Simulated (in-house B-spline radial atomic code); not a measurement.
# Db²⁺: numerical settings, good and bad

Aim: try Db²⁺ with numerical settings changed, some of them on purpose beyond sense, against a run with standard settings.

The numbers are computed with in-house B-spline radial atomic code version 1 (scalar-relativistic (spin-free one-electron X2C) revTPSS, spherical fractional occupations, Fermi nucleus, basis-set limit), except any that are marked as measured or tabulated.

**1. Starting point**

| Item | Value |
| --- | --- |
| element | dubnium (Z = 105) |
| charge | +2 |
| electrons | 103 |
| configuration | [Rn] 5f14 6d2 7s1 |
| Hamiltonian | scalar-relativistic (X2C) |
| nucleus | Fermi, rms radius 5.960 fm |

Outer shells as boxes (Hund's rule):

[Rn] 5f14 6d2 7s1
```
[Rn] core
5f [↑↓][↑↓][↑↓][↑↓][↑↓][↑↓][↑↓]
6d [↑ ][↑ ][  ][  ][  ]
7s [↑ ]
```

The boxes only draw the filling; these runs are spin-restricted and spherical.

A run counts as converged when the orbital gradient is under the tolerance times 105 hartree (or under the basis's noise floor) and the energy moved by less than 1e-8 hartree times the root of its size. Energy differences under 1e-04 hartree are noise.

Settings of the run:

```ini
Z = 105
electrons = 103.0
configuration = [Rn] 5f14 6d2 7s1
hamiltonian = x2c
method = revtpss,revtpss
spin_polarised = False
nucleus = fermi
rms_radius = 5.959947587995139
mass_number = 268
atomic_mass = 268.125669
speed_of_light = 137.035999084
knot_spacing = 0.22
spline_order = 8
gauss_points = 12
box_radius = 22.22
max_iterations = 70
damping = 0.5
damped_steps = 3
diis_vectors = 10
tolerance = 1e-08
start = Thomas-Fermi
```

The reference is known from an earlier run: -39515.526428 hartree in all. Up to eight levels, counted from the top:

```
orbital  occupation  energy (eV)  <r> (bohr)
     5s           2      -564.85      0.5167
     5p           6      -375.97      0.5865
     5d          10      -198.02      0.6759
     6s           2      -100.91       1.114
     6p           6      -55.177       1.394
     5f          14      -40.715      0.8988
     7s           1      -20.340       2.770
     6d           2      -18.443       2.161
```

**2. Gauss points an interval 5; box radius 1.33; cap on iterations 100; number of DIIS vectors 4**

Changes to the settings of step 1:

```diff
@@ -13,8 +13,8 @@
 spline_order = 8
-gauss_points = 12
-box_radius = 22.22
-max_iterations = 70
+gauss_points = 5
+box_radius = 1.33
+max_iterations = 100
 damping = 0.5
 damped_steps = 3
-diis_vectors = 10
+diis_vectors = 4
 tolerance = 1e-08
```

Launch:

```console
> python run_scf.py task.json out
```

One command runs all members of the session, one after another, from task.json.

From the run's result record (rounded, not every field):

```text
status: converged
warnings: ["4d reaches the box edge", "5s reaches the box edge", "5p reaches the box edge", "4f reaches the box edge", "5d reaches the box edge", "6s has a positive eigenvalue: unbound, held by the box", "6p has a positive eigenvalue: unbound, held by the box", "5f has a positive eigenvalue: unbound, held by the box", "6d has a positive eigenvalue: unbound, held by the box", "7s has a positive eigenvalue: unbound, held by the box"]
scf [iteration, energy, orbital gradient]:
  - [1, -39404.9958289, 0.165]
  - [2, -39405.0016031, 0.00261]
  - [3, -39405.0016691, 0.000801]
  - [4, -39405.0016709, 0.000316]
  - [5, -39405.001671, 4.94e-05]
  - [6, -39405.001671, 1.89e-05]
  - [7, -39405.001671, 1.17e-05]
  - [8, -39405.001671, 4.79e-06]
  - [9, -39405.001671, 6.5e-07]
energy [hartree]: {"total": -39405.001671, "kinetic": 53366.5195011, "nuclear": -107294.895039, "coulomb": 15164.7524756, "xc": -641.37860903}
orbitals [hartree, bohr; first row names the columns]:
  - ["name", "occ", "eps", "<r>"]
  - ["1s", 2.0, -5899.7973, 0.010028]
  - ["2s", 2.0, -1156.2007, 0.045158]
  - ["2p", 6.0, -916.49838, 0.044117]
  - ["3s", 2.0, -297.86867, 0.11947]
  - ["3p", 6.0, -233.00477, 0.12631]
  - ["3d", 10.0, -182.93832, 0.11733]
  - ["4s", 2.0, -76.268128, 0.25789]
  - ["4p", 6.0, -55.182251, 0.28283]
  - ["4d", 10.0, -36.438721, 0.2952]
  - ["5s", 2.0, -13.750788, 0.52993]
  - ["5p", 6.0, -7.1871184, 0.60403]
  - ["4f", 14.0, -18.793107, 0.28498]
  - ["5d", 10.0, -0.91509773, 0.67796]
  - ["6s", 2.0, 3.9840591, 0.83629]
  - ["6p", 6.0, 7.76699, 0.83589]
  - ["5f", 14.0, 5.1357061, 0.74055]
  - ["6d", 2.0, 12.398712, 0.81143]
  - ["7s", 1.0, 23.137397, 0.80057]
sum_r [bohr^k]: {"-1": 1096.204, "1": 42.64223, "2": 28.46107}
energy_minus_base [hartree]: 110.524757
```

Run time: 0.21 s. Hardware: 1 thread, shared host.

energy_minus_base is the energy less that of the reference run. Meta-GGA runs start from a PBE run whose iterations are not counted.

It converged, but the warnings show orbitals that are unbound or carry amplitude at the edge of the box (from a small box or a coarse basis), so the numbers can't be trusted as the atom's.

**3. Knot spacing (logarithmic) 1; first knot 0.000952; cap on iterations 100**

Changes to the settings of step 2:

```diff
@@ -11,6 +11,7 @@
 speed_of_light = 137.035999084
-knot_spacing = 0.22
+knot_spacing = 1.0
 spline_order = 8
-gauss_points = 5
-box_radius = 1.33
+gauss_points = 12
+box_radius = 22.22
+first_knot = 0.000952
 max_iterations = 100
@@ -18,3 +19,3 @@
 damped_steps = 3
-diis_vectors = 4
+diis_vectors = 10
 tolerance = 1e-08
```

Results of the run:

```text
status: converged
warnings: ["3s reaches the box edge", "3p reaches the box edge", "3d reaches the box edge", "4s reaches the box edge", "4p reaches the box edge", "4d reaches the box edge", "5s reaches the box edge", "5p reaches the box edge", "4f reaches the box edge", "5d reaches the box edge", "6s reaches the box edge", "6p reaches the box edge", "5f reaches the box edge", "6d reaches the box edge", "7s reaches the box edge"]
scf [iteration, energy, orbital gradient]:
  - [1, -38999.4459359, 0.412]
  - [2, -38999.4498647, 0.00355]
  - [3, -38999.449869, 0.00171]
  - [4, -38999.4498697, 0.000828]
  - [5, -38999.4498699, 8.14e-05]
  - [6, -38999.4498699, 9.65e-06]
  - [7, -38999.4498699, 1.91e-07]
energy [hartree]: {"total": -38999.4498699, "kinetic": 47868.6089041, "nuclear": -98932.7266904, "coulomb": 12628.0431291, "xc": -563.375212611}
orbitals [hartree, bohr; first row names the columns]:
  - ["name", "occ", "eps", "<r>"]
  - ["1s", 2.0, -5955.84, 0.01043]
  - ["2s", 2.0, -1197.7456, 0.050396]
  - ["2p", 6.0, -972.20796, 0.045909]
  - ["3s", 2.0, -316.94483, 0.15834]
  - ["3p", 6.0, -265.49302, 0.15051]
  - ["3d", 10.0, -221.20532, 0.13111]
  - ["4s", 2.0, -78.242146, 0.42511]
  - ["4p", 6.0, -67.163305, 0.41455]
  - ["4d", 10.0, -54.077334, 0.39177]
  - ["5s", 2.0, -14.989996, 0.90603]
  - ["5p", 6.0, -12.611738, 0.89814]
  - ["4f", 14.0, -42.360409, 0.31301]
  - ["5d", 10.0, -9.0192761, 0.87932]
  - ["6s", 2.0, -2.5709494, 1.6309]
  - ["6p", 6.0, -2.0122284, 1.6737]
  - ["5f", 14.0, -4.8262846, 0.82427]
  - ["6d", 2.0, -1.1027643, 1.8667]
  - ["7s", 1.0, -0.64697767, 3.4269]
sum_r [bohr^k]: {"-1": 1013.404, "1": 62.56347, "2": 99.82449}
energy_minus_base [hartree]: 516.076559
```

Run time: 0.11 s. Hardware: 1 thread, shared host.

It converged, but the warnings show orbitals that are unbound or carry amplitude at the edge of the box (from a small box or a coarse basis), so the numbers can't be trusted as the atom's.

**4. First knot 9.52e-07; cap on iterations 60; damping (share of the old matrix) 0.95; number of damped steps 30**

Changes to the settings of step 3:

```diff
@@ -11,3 +11,3 @@
 speed_of_light = 137.035999084
-knot_spacing = 1.0
+knot_spacing = 0.22
 spline_order = 8
@@ -15,6 +15,6 @@
 box_radius = 22.22
-first_knot = 0.000952
-max_iterations = 100
-damping = 0.5
-damped_steps = 3
+first_knot = 9.52e-07
+max_iterations = 60
+damping = 0.95
+damped_steps = 30
 diis_vectors = 10
```

Results of the run:

```text
status: not_converged
warnings: ["states collapsed into the nucleus by a negative tau potential were left out of the aufbau"]
scf [iteration, energy, orbital gradient]:
  - [1, -39515.5210816, 0.165]
  - [2, -39515.5263622, 0.00247]
  - [3, -39515.5263756, 0.00229]
  - [4, -39515.5263861, 0.00213]
  - [5, -39515.5263944, 0.00198]
  - [6, -39515.526401, 0.00184]
  - [7, -39515.5264061, 0.00171]
  - [8, -39515.5264103, 0.0016]
  - [9, -39515.5264135, 0.00149]
  - [10, -39515.5264162, 0.00139]
  - [11, -39515.5264183, 0.00129]
  - [12, -39515.52642, 0.00121]
  - [13, -39515.5264214, 0.00112]
  - [14, -39515.5264225, 0.00105]
  - [15, -39515.5264234, 0.000981]
  - [16, -39515.5264242, 0.000916]
  - [17, -39515.5264248, 0.000857]
  - [18, -39515.5264253, 0.000801]
  - [19, -39515.5264257, 0.000749]
  - [20, -39515.5264261, 0.000701]
  - "... 40 more rows left out ..."
energy [hartree]: {"total": -39515.526428, "kinetic": 52917.80826, "nuclear": -106220.261825, "coulomb": 14410.840592, "xc": -623.913455298}
```

It took 1.4 s on 1 thread, shared host.

Not converged after 60 iterations; the orbital gradient stood at 4e-06, so this energy is not a result. 

**5. Cap on iterations 50; number of damped steps 8; number of DIIS vectors 20**

Changes to the settings of step 4:

```diff
@@ -15,7 +15,6 @@
 box_radius = 22.22
-first_knot = 9.52e-07
-max_iterations = 60
-damping = 0.95
-damped_steps = 30
-diis_vectors = 10
+max_iterations = 50
+damping = 0.5
+damped_steps = 8
+diis_vectors = 20
 tolerance = 1e-08
```

Results of the run:

```text
status: converged
scf [iteration, energy, orbital gradient]:
  - [1, -39515.5210534, 0.165]
  - [2, -39515.5263626, 0.00254]
  - [3, -39515.5264231, 0.000781]
  - [4, -39515.526428, 0.000362]
  - [5, -39515.5264284, 0.00015]
  - [6, -39515.5264284, 7.01e-05]
  - [7, -39515.5264284, 3.2e-05]
  - [8, -39515.5264284, 1.59e-05]
  - [9, -39515.5264284, 1.26e-05]
  - [10, -39515.5264284, 7.36e-06]
  - [11, -39515.5264284, 4.13e-06]
  - [12, -39515.5264284, 1.98e-06]
  - [13, -39515.5264284, 4.8e-07]
energy [hartree]: {"total": -39515.5264284, "kinetic": 52917.8085677, "nuclear": -106220.262438, "coulomb": 14410.8409112, "xc": -623.913468951}
orbitals [hartree, bohr; first row names the columns]:
  - ["name", "occ", "eps", "<r>"]
  - ["1s", 2.0, -5909.7738, 0.010028]
  - ["2s", 2.0, -1165.7548, 0.045152]
  - ["2p", 6.0, -926.05704, 0.044108]
  - ["3s", 2.0, -306.9623, 0.11939]
  - ["3p", 6.0, -242.06345, 0.1262]
  - ["3d", 10.0, -192.03244, 0.11719]
  - ["4s", 2.0, -84.677551, 0.25701]
  - ["4p", 6.0, -63.471679, 0.28136]
  - ["4d", 10.0, -44.662815, 0.29276]
  - ["5s", 2.0, -20.757898, 0.51668]
  - ["5p", 6.0, -13.816581, 0.58646]
  - ["4f", 14.0, -27.061327, 0.28093]
  - ["5d", 10.0, -7.2770971, 0.67594]
  - ["6s", 2.0, -3.708388, 1.1144]
  - ["6p", 6.0, -2.0277306, 1.3942]
  - ["5f", 14.0, -1.4962505, 0.89877]
  - ["6d", 2.0, -0.67776315, 2.1611]
  - ["7s", 1.0, -0.74747411, 2.77]
sum_r [bohr^k]: {"-1": 1085.882, "1": 53.1864, "2": 60.09793}
energy_minus_base [hartree]: 7.27595761e-12
```

Run time: 0.37 s. Hardware: 1 thread, shared host.

**6. Configuration [Rn] 5f14 6d2 7s1 9s2 9p6**

Changes to the settings of step 5:

```diff
@@ -1,4 +1,4 @@
 Z = 105
-electrons = 103.0
-configuration = [Rn] 5f14 6d2 7s1
+electrons = 111.0
+configuration = [Rn] 5f14 6d2 7s1 9s2 9p6
 hamiltonian = x2c
@@ -15,6 +15,6 @@
 box_radius = 22.22
-max_iterations = 50
+max_iterations = 60
 damping = 0.5
-damped_steps = 8
-diis_vectors = 20
+damped_steps = 3
+diis_vectors = 10
 tolerance = 1e-08
```

Results of the run:

```text
status: converged
warnings: ["6d has a positive eigenvalue: unbound, held by the box", "7s has a positive eigenvalue: unbound, held by the box", "9s has a positive eigenvalue: unbound, held by the box", "9p has a positive eigenvalue: unbound, held by the box"]
scf [iteration, energy, orbital gradient]:
  - [1, -39514.697666, 0.165]
  - [2, -39514.7029638, 0.00253]
  - [3, -39514.7030314, 0.00079]
  - [4, -39514.7030409, 0.00036]
  - [5, -39514.7030434, 0.000141]
  - [6, -39514.7030435, 0.00012]
  - [7, -39514.7030439, 1.91e-05]
  - [8, -39514.7030439, 7.7e-06]
  - [9, -39514.7030439, 4e-06]
  - [10, -39514.7030439, 1.73e-06]
  - [11, -39514.7030439, 6.82e-07]
energy [hartree]: {"total": -39514.7030439, "kinetic": 52918.6763337, "nuclear": -106303.100507, "coulomb": 14494.2746334, "xc": -624.553503876}
orbitals [hartree, bohr; first row names the columns]:
  - ["name", "occ", "eps", "<r>"]
  - ["1s", 2.0, -5908.9853, 0.010028]
  - ["2s", 2.0, -1164.9671, 0.045152]
  - ["2p", 6.0, -925.26938, 0.044108]
  - ["3s", 2.0, -306.17507, 0.11939]
  - ["3p", 6.0, -241.27622, 0.1262]
  - ["3d", 10.0, -191.24523, 0.11719]
  - ["4s", 2.0, -83.890403, 0.25701]
  - ["4p", 6.0, -62.684545, 0.28136]
  - ["4d", 10.0, -43.875704, 0.29276]
  - ["5s", 2.0, -19.970966, 0.51668]
  - ["5p", 6.0, -13.029675, 0.58646]
  - ["4f", 14.0, -26.274235, 0.28093]
  - ["5d", 10.0, -6.4902992, 0.67596]
  - ["6s", 2.0, -2.9223363, 1.1145]
  - ["6p", 6.0, -1.2421535, 1.3953]
  - ["5f", 14.0, -0.70984179, 0.8991]
  - ["6d", 2.0, 0.099811142, 2.2053]
  - ["7s", 1.0, 0.019607542, 2.8282]
  - ["9s", 2.0, 0.36412878, 10.947]
  - ["9p", 6.0, 0.38561719, 12.416]
sum_r [bohr^k]: {"-1": 1086.671, "1": 149.7328, "2": 1379.095}
energy_minus_base [hartree]: 0.823384512
```

It took 0.35 s on 1 thread, shared host.

It converged, but the warnings show orbitals that are unbound or carry amplitude at the edge of the box (from a small box or a coarse basis), so the numbers can't be trusted as the atom's.

**7. Results**

| run | outcome | iterations | energy less the reference (hartree) |
| --- | --- | --- | --- |
| reference | converged | 10 | 0 |
| Gauss points an interval 5; box radius 1.33; cap on iterations 100; number of DIIS vectors 4 | converged | 9 | +111 |
| knot spacing (logarithmic) 1; first knot 0.000952; cap on iterations 100 | converged | 7 | +516 |
| first knot 9.52e-07; cap on iterations 60; damping (share of the old matrix) 0.95; number of damped steps 30 | not converged | 60 | - |
| cap on iterations 50; number of damped steps 8; number of DIIS vectors 20 | converged | 13 | below noise |
| Configuration [Rn] 5f14 6d2 7s1 9s2 9p6 | converged | 11 | other system or model |

Of 5 changed inputs, 1 gave the reference energy within 1e-04 hartree, 2 converged to another value, 1 changed the system or the model and 1 did not converge. The worst converged miss is +516 hartree (knot spacing (logarithmic) 1; first knot 0.000952; cap on iterations 100): that the iterations converge says nothing of the basis, the quadrature or the box.
